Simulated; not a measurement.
# TlS: which structure is lowest, part 3 of 4

2 trial structures of TlS are relaxed, then compared.

DFT PBE, scalar-relativistic, plane waves, PAW.

### 9 Coarse relaxation (candidate B)

File input.yaml:

```yaml
crystal:
  lattice:
    - [4.2420265075, 0.0, 0.0]
    - [0.0, 4.2420265075, 0.0]
    - [0.0, 0.0, 5.8116975656]
  atoms:
    - { symbol: Tl, position: [0.0, 0.0, 0.0] }
    - { symbol: Tl, position: [0.5, 0.5, 0.0] }
    - { symbol: S, position: [0.0, 0.5, 0.2602] }
    - { symbol: S, position: [0.5, 0.0, 0.7398] }
basis:
  ecutwfc: 420
kpoints:
  mp_grid: { grid: [4, 4, 4] }
hamiltonian:
  xc: pbe
scf:
  occupations: { method: gaussian, width: 0.1 }
  lower_state_search: "off"
output:
  forces: true
  stress: true
  eigenvalues: true
relax:
  adjacent_minimum: "off"
  f_tol: 0.04
  max_steps: 70
  cell: { stress_tol: 0.4 }
```

Command:

```
dft run input.yaml --threads 1 --pin off --max-ram 2560MiB --backend cpu --events-out ev --progress --plain --runs-dir out
```

Standard output:

```text
Warning: RAYON_NUM_THREADS=1 ignored (pool sized by the plan → 1); use --threads N
[... 9 set-up lines as earlier in the session ...]
Crystal: 4 atoms, lattice volume = 104.580 Å³
Basis set: ecut = 420 eV, 2011 PW (Γ), exchange–correlation on 60×60×80 points (8 copies of the dense FFT grid, shifted against one another)
Bands: 23, of which v1, the nominal top of the filled ones, is band 19 counted from 1 (18 counted from 0)
Symmetry: 16 space group operations
Space group: P4/nmm (ITA 129), of the structure as read, at distance tolerance 4.7e-5 Å
k-points: 18 of 64
[... 8 set-up lines as earlier in the session ...]
SCF iter   1: F=—  HF=-24690.206573 eV  |F-HF|=—  |Δ(HF+E_count)|=         —  Δρ=2.71e-3  dr2=1.03e-2  ethr=1.77e-3  ⟨swp⟩=6.7  Hψ=2211  notcnv=0
preconditioner: auto → LDOS  [metal: Δε(μ)=0.078 eV  Ē_g=11.889 eV  σ=0.100 eV  W_gap=0.37  n_scr=20 (ndim 8)  ℏωp=22.4 eV  f_vac=0.111  D(μ)=1.86/eV (n_scr^D=6)  β→1.0]
SCF iter   2: F=—  HF=-24690.207573 eV  |F-HF|=—  |Δ(HF+E_count)|=   1.00e-3  Δρ=1.40e-3  dr2=3.75e-3  ethr=2.72e-5  ⟨swp⟩=2.6  Hψ=941  notcnv=0  defer=2
SCF iter   3: F=—  HF=-24690.206645 eV  |F-HF|=—  |Δ(HF+E_count)|=   9.28e-4  Δρ=4.86e-4  dr2=3.40e-4  ethr=9.86e-6  ⟨swp⟩=2.2  Hψ=755  notcnv=0  defer=2
SCF iter   4: F=—  HF=-24690.206565 eV  |F-HF|=—  |Δ(HF+E_count)|=   8.07e-5  Δρ=1.19e-4  dr2=1.55e-5  ethr=8.95e-7  ⟨swp⟩=2.8  Hψ=787  notcnv=0  defer=2
SCF iter   5: F=—  HF=-24690.206692 eV  |F-HF|=—  |Δ(HF+E_count)|=   1.27e-4  Δρ=3.21e-5  dr2=1.75e-6  ethr=4.08e-8  ⟨swp⟩=2.9  Hψ=758  notcnv=0  defer=2
SCF iter   6: F=-24690.206691 eV  HF=-24690.206691 eV  |F-HF|=4.26e-9  |Δ(HF+E_count)|=   6.45e-7  Δρ=9.04e-6  dr2=5.11e-8  ethr=2.63e-10  ⟨swp⟩=4.3  Hψ=2132  notcnv=0
SCF 1 converged in 6 iterations: F = -24690.206691 eV  dr2 = 5.11e-8
relax step   1: F+E_penalty+E_count = -24690.20669125 eV  Δ(F+E_penalty+E_count) = +0.000e0 eV  max|allowed force component| = 1.743e0 eV/Å  Δτ_max = 0.0000 Å  P = +18.439 GPa  Ω = 104.580 Å³  (6 SCF iters, dr2 threshold 1.00e-7 eV, accepted)
Crystal: 4 atoms, lattice volume = 116.109 Å³
Basis set: ecut = 420 eV, 2307 PW (Γ), exchange–correlation on 60×60×80 points (8 copies of the dense FFT grid, shifted against one another)
[... 2 set-up lines as earlier in the session ...]
iter 1 solved again at ethr=8.68e-5 eV; its pass at ethr=3.10e-3 eV (dr2=3.30e-2 eV) is discarded
SCF iter   1: F=—  HF=-24691.429230 eV  |F-HF|=—  |Δ(HF+E_count)|=         —  Δρ=3.92e-3  dr2=3.31e-2  ethr=8.68e-5  ⟨swp⟩=1.1  Hψ=2641  notcnv=0
preconditioner: auto → LDOS  [insulator: Δε(μ)=0.161 eV  Ē_g=11.302 eV  σ=0.100 eV  W_gap=0.68  n_scr=20 (ndim 8)  ℏωp=21.2 eV  f_vac=0.130  D(μ)=2.32/eV (n_scr^D=14)  ε∞_Penn≈4.5  β→1.0]
SCF iter   2: F=—  HF=-24691.424573 eV  |F-HF|=—  |Δ(HF+E_count)|=   4.66e-3  Δρ=2.82e-3  dr2=1.41e-2  ethr=8.68e-5  ⟨swp⟩=2.0  Hψ=819  notcnv=0
SCF iter   3: F=—  HF=-24691.420803 eV  |F-HF|=—  |Δ(HF+E_count)|=   3.77e-3  Δρ=4.22e-4  dr2=3.15e-4  ethr=3.71e-5  ⟨swp⟩=2.9  Hψ=804  notcnv=0
SCF iter   4: F=—  HF=-24691.420948 eV  |F-HF|=—  |Δ(HF+E_count)|=   1.46e-4  Δρ=1.04e-4  dr2=1.16e-5  ethr=8.30e-7  ⟨swp⟩=2.2  Hψ=724  notcnv=0
SCF iter   5: F=—  HF=-24691.420952 eV  |F-HF|=—  |Δ(HF+E_count)|=   3.44e-6  Δρ=2.73e-5  dr2=8.64e-7  ethr=3.06e-8  ⟨swp⟩=2.0  Hψ=751  notcnv=0
SCF iter   6: F=-24691.420952 eV  HF=-24691.420952 eV  |F-HF|=5.04e-8  |Δ(HF+E_count)|=   1.46e-7  Δρ=6.24e-6  dr2=2.66e-8  ethr=1.05e-9  ⟨swp⟩=5.1  Hψ=1832  notcnv=0
SCF 2 converged in 6 iterations: F = -24691.420952 eV  dr2 = 2.66e-8
relax step   2: F+E_penalty+E_count = -24691.42095195 eV  Δ(F+E_penalty+E_count) = -1.214e0 eV  max|allowed force component| = 1.951e-1 eV/Å  Δτ_max = 0.0658 Å  P = +7.365 GPa  Ω = 116.109 Å³  energy of the carried Pulay correction = -2.676e-3 eV  (6 SCF iters, dr2 threshold 4.00e-7 eV, accepted)
Crystal: 4 atoms, lattice volume = 126.445 Å³
Basis set: ecut = 420 eV, 2467 PW (Γ), exchange–correlation on 60×60×80 points (8 copies of the dense FFT grid, shifted against one another)
iter 1 solved again at ethr=1.01e-4 eV; its pass at ethr=3.10e-3 eV (dr2=3.84e-2 eV) is discarded
SCF iter   1: F=—  HF=-24691.976083 eV  |F-HF|=—  |Δ(HF+E_count)|=         —  Δρ=4.02e-3  dr2=3.84e-2  ethr=1.01e-4  ⟨swp⟩=1.2  Hψ=2607  notcnv=0
preconditioner: auto → LDOS  [metal: Δε(μ)=0.078 eV  Ē_g=11.122 eV  σ=0.100 eV  W_gap=0.42  n_scr=28 (ndim 8)  ℏωp=20.4 eV  f_vac=0.164  D(μ)=3.05/eV (n_scr^D=18)  β→1.0]
SCF iter   2: F=—  HF=-24691.970075 eV  |F-HF|=—  |Δ(HF+E_count)|=   6.01e-3  Δρ=3.14e-3  dr2=1.74e-2  ethr=1.01e-4  ⟨swp⟩=2.0  Hψ=811  notcnv=0
SCF iter   3: F=—  HF=-24691.965386 eV  |F-HF|=—  |Δ(HF+E_count)|=   4.69e-3  Δρ=4.67e-4  dr2=4.13e-4  ethr=4.57e-5  ⟨swp⟩=2.0  Hψ=590  notcnv=0
SCF iter   4: F=—  HF=-24691.965420 eV  |F-HF|=—  |Δ(HF+E_count)|=   3.45e-5  Δρ=1.04e-4  dr2=2.89e-5  ethr=1.09e-6  ⟨swp⟩=2.0  Hψ=708  notcnv=0
SCF iter   5: F=—  HF=-24691.965329 eV  |F-HF|=—  |Δ(HF+E_count)|=   9.08e-5  Δρ=4.23e-5  dr2=1.70e-6  ethr=7.60e-8  ⟨swp⟩=2.0  Hψ=722  notcnv=0
SCF iter   6: F=-24691.965329 eV  HF=-24691.965330 eV  |F-HF|=1.67e-7  |Δ(HF+E_count)|=   8.92e-8  Δρ=8.77e-6  dr2=2.05e-7  ethr=1.05e-9  ⟨swp⟩=5.2  Hψ=1865  notcnv=0
SCF 3 converged in 6 iterations: F = -24691.965329 eV  dr2 = 2.05e-7
relax step   3: F+E_penalty+E_count = -24691.96532934 eV  Δ(F+E_penalty+E_count) = -5.444e-1 eV  max|allowed force component| = 1.031e-1 eV/Å  Δτ_max = 0.0727 Å  P = +3.631 GPa  Ω = 126.445 Å³  energy of the carried Pulay correction = -4.850e-3 eV  (6 SCF iters, dr2 threshold 4.00e-7 eV, accepted)
[... from here on, the SCF cycles and remarks between the steps are left out ...]
relax step   4: F+E_penalty+E_count = -24692.29310754 eV  Δ(F+E_penalty+E_count) = -3.278e-1 eV  max|allowed force component| = 1.885e-1 eV/Å  Δτ_max = 0.0961 Å  P = +1.283 GPa  Ω = 135.801 Å³  energy of the carried Pulay correction = -6.659e-3 eV  (6 SCF iters, dr2 threshold 4.00e-7 eV, accepted)
relax step   5: F+E_penalty+E_count = -24692.42746714 eV  Δ(F+E_penalty+E_count) = -1.344e-1 eV  max|allowed force component| = 1.551e-1 eV/Å  Δτ_max = 0.1175 Å  P = -0.653 GPa  Ω = 143.122 Å³  energy of the carried Pulay correction = -7.981e-3 eV  (6 SCF iters, dr2 threshold 4.00e-7 eV, accepted)
relax step   6: F+E_penalty+E_count = -24692.46087562 eV  Δ(F+E_penalty+E_count) = -3.341e-2 eV  max|allowed force component| = 1.004e-2 eV/Å  Δτ_max = 0.0042 Å  P = -0.217 GPa  Ω = 136.418 Å³  energy of the carried Pulay correction = -6.773e-3 eV  (6 SCF iters, dr2 threshold 4.00e-7 eV, accepted)
relax step   7: F+E_penalty+E_count = -24692.48910915 eV  Δ(F+E_penalty+E_count) = -2.823e-2 eV  max|allowed force component| = 7.244e-2 eV/Å  Δτ_max = 0.0321 Å  P = -0.014 GPa  Ω = 129.622 Å³  energy of the carried Pulay correction = -5.480e-3 eV  (6 SCF iters, dr2 threshold 4.00e-7 eV, accepted)
relax step   8: F+E_penalty+E_count = -24692.52170653 eV  Δ(F+E_penalty+E_count) = -3.260e-2 eV  max|allowed force component| = 1.272e-1 eV/Å  Δτ_max = 0.0492 Å  P = +0.074 GPa  Ω = 122.810 Å³  energy of the carried Pulay correction = -4.108e-3 eV  (5 SCF iters, dr2 threshold 4.00e-7 eV, accepted)
relax step   9: F+E_penalty+E_count = -24692.55185468 eV  Δ(F+E_penalty+E_count) = -3.015e-2 eV  max|allowed force component| = 1.739e-1 eV/Å  Δτ_max = 0.0628 Å  P = +0.250 GPa  Ω = 115.799 Å³  energy of the carried Pulay correction = -2.608e-3 eV  (6 SCF iters, dr2 threshold 4.00e-7 eV, accepted)
relax step  10: F+E_penalty+E_count = -24692.57141101 eV  Δ(F+E_penalty+E_count) = -1.956e-2 eV  max|allowed force component| = 1.469e-1 eV/Å  Δτ_max = 0.1207 Å  P = +0.450 GPa  Ω = 108.393 Å³  energy of the carried Pulay correction = -9.171e-4 eV  (6 SCF iters, dr2 threshold 4.00e-7 eV, accepted)
relax step  11: F+E_penalty+E_count = -24692.58139515 eV  Δ(F+E_penalty+E_count) = -9.984e-3 eV  max|allowed force component| = 2.075e-2 eV/Å  Δτ_max = 0.0826 Å  P = +0.337 GPa  Ω = 108.515 Å³  energy of the carried Pulay correction = -9.459e-4 eV  (6 SCF iters, dr2 threshold 4.00e-7 eV, accepted)
relax step  12: F+E_penalty+E_count = -24692.58209936 eV  Δ(F+E_penalty+E_count) = -7.042e-4 eV  max|allowed force component| = 5.239e-3 eV/Å  Δτ_max = 0.0022 Å  P = -0.096 GPa  Ω = 109.227 Å³  energy of the carried Pulay correction = -1.113e-3 eV  (6 SCF iters, dr2 threshold 4.00e-7 eV, accepted)
relax step  13: F+E_penalty+E_count = -24692.64242466 eV  Δ(F+E_penalty+E_count) = -6.033e-2 eV  max|allowed force component| = 8.427e-3 eV/Å  Δτ_max = 0.0000 Å  P = +0.809 GPa  Ω = 109.227 Å³  stress off target by 1.23e0 GPa  SCF on the basis re-selected at this cell (its energy is not comparable with the rows above)  (6 SCF iters)
relax step  14: F+E_penalty+E_count = -24692.65383172 eV  Δ(F+E_penalty+E_count) = -1.141e-2 eV  max|allowed force component| = 8.187e-3 eV/Å  Δτ_max = 0.0421 Å  P = +0.222 GPa  Ω = 110.975 Å³  energy of the carried Pulay correction = -3.299e-4 eV  (6 SCF iters, dr2 threshold 4.00e-7 eV, accepted)
iter 1 solved again at ethr=3.64e-8 eV; its pass at ethr=3.10e-3 eV (dr2=1.38e-5 eV) is discarded
SCF iter   1: F=—  HF=-24692.653991 eV  |F-HF|=—  |Δ(HF+E_count)|=         —  Δρ=2.73e-5  dr2=1.26e-7  ethr=3.64e-8  ⟨swp⟩=3.2  Hψ=3127  notcnv=0
preconditioner: auto → Resta (q_TF=auto, 2.282 Å⁻¹)  ε∞=4.8  [insulator: Δε(μ)=0.340 eV  Ē_g=11.100 eV  σ=0.100 eV  W_gap=0.74  n_scr=18 (ndim 8)  ℏωp=21.7 eV  f_vac=0.000  D(μ)=1.73/eV (n_scr^D=6)  ε∞_Penn≈4.8]
SCF iter   2: F=—  HF=-24692.654176 eV  |F-HF|=—  |Δ(HF+E_count)|=   1.85e-4  Δρ=1.39e-5  dr2=2.88e-8  ethr=3.32e-10  ⟨swp⟩=2.0  Hψ=754  notcnv=0
iter 3 did not close the SCF: its close was put off for the readings that it lacked (scf_convergence_deferred on its scf_iter line)
SCF iter   3: F=-24692.654177 eV  HF=-24692.654177 eV  |F-HF|=6.68e-9  |Δ(HF+E_count)|=   3.44e-7  Δρ=2.21e-6  dr2=1.03e-9  ethr=7.59e-11  ⟨swp⟩=2.0  Hψ=707  notcnv=0
iter 4 did not close the SCF: its close was put off for the readings that it lacked (scf_convergence_deferred on its scf_iter line)
SCF iter   4: F=-24692.654177 eV  HF=-24692.654177 eV  |F-HF|=5.09e-11  |Δ(HF+E_count)|=   6.85e-9  Δρ=1.72e-7  dr2=3.35e-11  ethr=2.71e-12  ⟨swp⟩=2.1  Hψ=747  notcnv=0
iter 5 did not close the SCF: its close was put off for the readings that it lacked (scf_convergence_deferred on its scf_iter line)
SCF iter   5: F=-24692.654177 eV  HF=-24692.654177 eV  |F-HF|=0.00e0  |Δ(HF+E_count)|=  5.46e-11  Δρ=5.81e-8  dr2=6.09e-12  ethr=1.00e-12  ⟨swp⟩=1.0  Hψ=414  notcnv=0
iter 6 did not close the SCF: its close was put off for the readings that it lacked (scf_convergence_deferred on its scf_iter line)
SCF iter   6: F=-24692.654177 eV  HF=-24692.654177 eV  |F-HF|=1.09e-11  |Δ(HF+E_count)|=    0.00e0  Δρ=9.30e-9  dr2=1.68e-13  ethr=1.00e-12  ⟨swp⟩=1.0  Hψ=414  notcnv=0
SCF iter   7: F=-24692.654177 eV  HF=-24692.654177 eV  |F-HF|=0.00e0  |Δ(HF+E_count)|=    0.00e0  Δρ=2.28e-9  dr2=5.28e-15  ethr=1.00e-12  ⟨swp⟩=1.0  Hψ=900  notcnv=0
SCF 15 converged in 7 iterations: F = -24692.654177 eV  dr2 = 5.28e-15
relax step  15: F+E_penalty+E_count = -24692.65417682 eV  Δ(F+E_penalty+E_count) = -3.451e-4 eV  max|allowed force component| = 8.257e-3 eV/Å  Δτ_max = 0.0000 Å  P = +0.221 GPa  Ω = 110.975 Å³  stress off target by 3.39e-1 GPa  SCF on the basis re-selected at this cell (its energy is not comparable with the rows above)  (7 SCF iters)
basis re-selected at this cell: Δ(F+E_penalty+E_count) = -3.451e-4 eV, ΔP = -0.001 GPa vs the last step (what re-selecting the basis moved, of the pressure what is left beyond the Pulay correction that the steps carried, after the strain that the cell walked since its last selection, with what the two solves' SCF thresholds leave and, on support functions, any second-order correction that the steps lacked; it is no measure of the basis error at this ecutwfc). This SCF's stress stands 3.39e-1 GPa from its target on what of the cell is left free (relax.cell.stress_tol is 4.00e-1 GPa) and its largest allowed force component is 8.26e-3 eV/Å (relax.f_tol is 4.00e-2 eV/Å): within both
SCF converged after 7 iterations
Free energy (F): -24692.654177 eV
Harris-Foulkes:  -24692.654177 eV  (|F-HF|=0.00e0)
Internal energy: -24692.645530 eV  (E = F + TS)
E sigma→0 (E₀):  -24692.649854 eV
Entropy (-TS):   -0.008646 eV (-2.162 meV/atom)
Fermi energy:    6.457596 eV
--- Per-component energies (eV) ---
  E_band       = -60.924812
  E_kinetic    = 878.417674
  E_local      = -2378.071187  (includes V_loc(G=0)·N_el)
  E_nonlocal   = 693.243023
  E_hartree    = 879.982441
  E_xc         = -652.168213
  E_vxc        = -454.492263  (∫ρ·V_xc dr)
  E_paw        = -21531.901022  (= ΣΔE_a)
  E_vpaw       = -559.987012  (= ΣTr[D̂ρ^β])
  E_aug_tail   = 0.000071  (compensation charges beyond the density's cutoff)
  E_ewald      = -2582.148318
  E_smearing   = -0.008646  (= −TS)
  E_closure    = -0.000000  (closes the sum)
  Σ components = -24692.654177   (vs F -24692.654177, Δ=0.00e0)
--- Forces (eV/Å), atoms counted from 1 ---
  atom   1  Tl     0.00000000     0.00000000     0.00000000
  atom   2  Tl     0.00000000     0.00000000     0.00000000
  atom   3  S      0.00000000     0.00000000    -0.00825744
  atom   4  S      0.00000000     0.00000000     0.00825744
  max |Σ_I F_I| component: 1.73e-18 eV/Å
--- Stress (GPa, compression-positive) ---
        0.339497       0.000000       0.000000
        0.000000       0.339497       0.000000
        0.000000       0.000000      -0.016354
  P = ⅓ Tr σ = 0.2209 GPa (2.209 kbar)
--- Band table (eV; the first three rows and the last of 18) ---
  k-point 0: bands = ["-6.4087", "-6.1104", "-4.5888", "-4.4502", "-4.4450", "-4.4450", "-4.3296", "-4.3177", "-4.3177", "-4.2471", "-4.0834", "-3.4272", "1.9717", "2.4210", "2.6942", "2.6942", "4.6941", "4.6941", "5.5450", "5.7360", "9.3431", "12.1496", "12.1496"]
  k-point 1: bands = ["-6.2802", "-6.0644", "-4.5852", "-4.4761", "-4.4761", "-4.3553", "-4.3341", "-4.3341", "-4.2771", "-4.2457", "-4.0829", "-3.5391", "1.5168", "2.7161", "3.0278", "3.0278", "4.6312", "4.6312", "4.6868", "6.2489", "9.6010", "10.0553", "11.2908"]
  k-point 2: bands = ["-6.1388", "-6.0194", "-4.5816", "-4.5065", "-4.5065", "-4.3504", "-4.3504", "-4.2446", "-4.2242", "-4.2153", "-4.0823", "-3.7053", "1.1067", "3.1034", "3.5153", "3.5153", "4.1330", "4.4060", "4.4060", "6.8775", "8.5212", "8.8734", "10.7914"]
  k-point 17: bands = ["-5.8588", "-5.8588", "-4.5231", "-4.5231", "-4.4264", "-4.4264", "-4.3122", "-4.3122", "-4.1900", "-4.1900", "-3.9146", "-3.9146", "0.5569", "0.5569", "3.4340", "3.4340", "3.4521", "3.4521", "7.6965", "7.6965", "10.7312", "10.7312", "10.9963"]
--- Relaxed structure (13 steps of the walk, 13 accepted, 2 SCFs on fresh bases) ---
  F+E_penalty+E_count = -24692.65417682 eV   max|allowed force component| = 8.257e-3 eV/Å   (the final SCF, on the basis selected at the relaxed cell)
  cell:  # Å, volume = 110.9753 Å³
    - [5.154268651177922, 5.893092123989461e-33, 0.0]
    - [4.308053552709538e-34, 5.154268651177922, 0.0]
    - [0.0, 0.0, 4.177265529833541]
  atoms:
    - { symbol: Tl, position: [2.1769509463773405e-35, -1.6626407431598834e-36, 1.1939530275937297e-18] }
    - { symbol: Tl, position: [0.5, 0.5, 1.193953027593729e-18] }
    - { symbol: S, position: [-3.4095219506398686e-35, 0.5, 0.2751372618244117] }
    - { symbol: S, position: [0.5, 5.2096076619009635e-36, 0.7248627381755887] }
```

Wall time 65 s (1 thread of Intel Xeon Platinum 8259CL at 2.50GHz (Skylake/Cascade Lake), shared host); peak memory 0.43 GiB.

The steps of the relaxation:

```csv
step,energy from step 1 (eV/cell),largest force component (eV/Å),pressure (GPa),volume (Å³)
1,0.0000,1.7430,18.44,104.58
2,-1.2143,0.1951,7.37,116.11
3,-1.7586,0.1031,3.63,126.44
4,-2.0864,0.1885,1.28,135.80
5,-2.2208,0.1551,-0.65,143.12
6,-2.2542,0.0100,-0.22,136.42
7,-2.2824,0.0724,-0.01,129.62
8,-2.3150,0.1272,0.07,122.81
9,-2.3452,0.1739,0.25,115.80
10,-2.3647,0.1469,0.45,108.39
11,-2.3747,0.0208,0.34,108.52
12,-2.3754,0.0052,-0.10,109.23
13,-2.4357,0.0084,0.81,109.23
14,-2.4471,0.0082,0.22,110.98
15,-2.4475,0.0083,0.22,110.98
```

Step 1 is the start. Steps 13, 15 each repeat the geometry before them on a plane-wave basis chosen anew, so the energy can jump there without any move.

|  | before | after | change |
| --- | --- | --- | --- |
| a (Å) | 4.242 | 5.154 | +21.5 % |
| b (Å) | 4.242 | 5.154 | +21.5 % |
| c (Å) | 5.812 | 4.177 | -28.1 % |
| volume (Å³/atom) | 26.15 | 27.74 | +6.1 % |
| shortest distance (Å) | 2.605 | 2.822 | +8.3 % |
| space group (0.01 Å) | P4/nmm | P4/nmm | same |

The run keeps the 16 symmetry operations of the start, so it could not have lowered the symmetry.

### 10 The relaxation (candidate B)

File input.yaml:

```yaml
crystal:
  lattice:
    - [5.1542686512, 0.0, 0.0]
    - [0.0, 5.1542686512, 0.0]
    - [0.0, 0.0, 4.1772655298]
  atoms:
    - { symbol: Tl, position: [0.0, 0.0, 0.0] }
    - { symbol: Tl, position: [0.5, 0.5, 0.0] }
    - { symbol: S, position: [0.0, 0.5, 0.2751372618] }
    - { symbol: S, position: [0.5, 0.0, 0.7248627382] }
basis:
  ecutwfc: 420
kpoints:
  mp_grid: { grid: [10, 10, 12] }
hamiltonian:
  xc: pbe
scf:
  occupations: { method: gaussian, width: 0.1 }
output:
  forces: true
  stress: true
  eigenvalues: true
relax:
  adjacent_minimum: "off"
  f_tol: 0.01
  max_steps: 80
  cell: { stress_tol: 0.05 }
```

Command:

```
dft run input.yaml --threads 1 --pin off --max-ram 2560MiB --backend cpu --events-out ev --progress --plain --runs-dir out
```

Standard output (excerpt; [...] marks lines left out):

```text
Warning: RAYON_NUM_THREADS=1 ignored (pool sized by the plan → 1); use --threads N
[...]
[... 4 set-up lines as earlier in the session ...]
[...]
Crystal: 4 atoms, lattice volume = 110.975 Å³
[...]
  cell:  # Å, volume = 108.1516 Å³
    - [5.144236835349856, 0.0, 0.0]
    - [0.0, 5.144236835349856, 0.0]
    - [0.0, 0.0, 4.086873477753913]
  atoms:
    - { symbol: Tl, position: [5.838394817477061e-37, 5.667348094308788e-37, 5.532604802777131e-34] }
    - { symbol: Tl, position: [0.5, 0.5, -5.532604802777131e-34] }
    - { symbol: S, position: [4.159856307452406e-36, 0.5, 0.2921646676113299] }
    - { symbol: S, position: [0.5, -5.781379243087637e-37, 0.7078353323886701] }
```

It took 1.9 min on 1 thread of Intel Xeon Platinum 8259CL at 2.50GHz (Skylake/Cascade Lake), shared host; peak memory 0.62 GiB.

Step by step:

| step | E - E(step 1) (eV/cell) | largest force component (eV/Å) | pressure (GPa) | volume (Å³) |
| --- | --- | --- | --- | --- |
| 1 | 0.0000 | 0.0621 | 0.11 | 110.98 |
| 2 | -0.0042 | 0.0034 | -0.09 | 109.73 |
| 3 | -0.0056 | 0.0036 | 0.00 | 108.15 |
| 4 | -0.0051 | 0.0036 | 0.00 | 108.15 |

Step 1 is the start. Step 4 repeats the geometry before it on a plane-wave basis chosen anew for that cell, so its energy need not be comparable with the rows above.

|  | before | after | change |
| --- | --- | --- | --- |
| a (Å) | 5.154 | 5.144 | -0.2 % |
| b (Å) | 5.154 | 5.144 | -0.2 % |
| c (Å) | 4.177 | 4.087 | -2.2 % |
| volume (Å³/atom) | 27.74 | 27.04 | -2.5 % |
| shortest distance (Å) | 2.822 | 2.836 | +0.5 % |
| space group (0.01 Å) | P4/nmm | P4/nmm | same |

The run keeps the 16 symmetry operations of the start, so it could not have lowered the symmetry.

### 11 The same system, input altered

File input.yaml:

```yaml
crystal:
  lattice:
    - [5.1442368353, 0.0, 0.0]
    - [0.0, 5.1442368353, 0.0]
    - [0.0, 0.0, 4.0868734778]
  atoms:
    - { symbol: Tl, position: [0.0, 0.0, 0.0] }
    - { symbol: Tl, position: [0.5, 0.5, 0.0] }
    - { symbol: S, position: [0.0, 0.5, 0.2921646676] }
    - { symbol: S, position: [0.5, 0.0, 0.7078353324] }
basis:
  ecutwfc: 420
kpoints:
  mp_grid: { grid: [1, 1, 1] }
hamiltonian:
  xc: pbe
scf:
  occupations: { method: gaussian, width: 0.1 }
  max_iter: 100
output:
  forces: true
  eigenvalues: true
  stress: true
```

Command:

```
dft run input.yaml --threads 1 --pin off --max-ram 2560MiB --backend cpu --events-out ev --progress --plain --runs-dir out
```

Standard output (excerpt; [...] marks lines left out):

```text
Warning: RAYON_NUM_THREADS=1 ignored (pool sized by the plan → 1); use --threads N
[...]
[... 4 set-up lines as earlier in the session ...]
[...]
Crystal: 4 atoms, lattice volume = 108.152 Å³
[...]
--- Forces (eV/Å), atoms counted from 1 ---
  atom   1  Tl     0.00000000     0.00000000    -0.00000000
  atom   2  Tl     0.00000000     0.00000000    -0.00000000
  atom   3  S      0.00000000     0.00000000    -0.61845125
  atom   4  S     -0.00000000     0.00000000     0.61845125
[...]
--- Stress (GPa, compression-positive) ---
       16.929757       0.000000       0.000000
        0.000000      16.929757       0.000000
        0.000000       0.000000     -17.686384
  P = ⅓ Tr σ = 5.3910 GPa (53.910 kbar)
--- Band table (eV) ---
[... band rows left out ...]
```

Wall time 1.1 s (1 thread of Intel Xeon Platinum 8259CL at 2.50GHz (Skylake/Cascade Lake), shared host); peak memory 0.34 GiB.

### 12 A look at that input

The run converged and reported no error. Convergence says nothing about whether the input makes sense.

In the input, kpoints.mp_grid.grid is [1, 1, 1]. One k-point can't sample the Brillouin zone of so small a cell.

To undo it: set kpoints.mp_grid.grid to [10, 10, 12].

| run | ending | energy change | pressure (GPa) | gap (eV) | force (eV/Å) | cycles | time |
| --- | --- | --- | --- | --- | --- | --- | --- |
| step 10 | converged | 0 | 0.0 | 0.00 | 0.00 | - | 1.9 min |
| altered | converged | +75.9 meV/atom | 5.4 | 0.01 | 0.62 | 8 | 1.1 s |

Changing the k-point mesh moves the energy by +75.9 meV/atom, and the pressure goes from 0.0 to 5.4 GPa and the largest force goes from 0.00 to 0.62 eV/Å. The energy is not variational in the mesh, so the sign tells nothing.

(Part 3 of 4 ends here.)
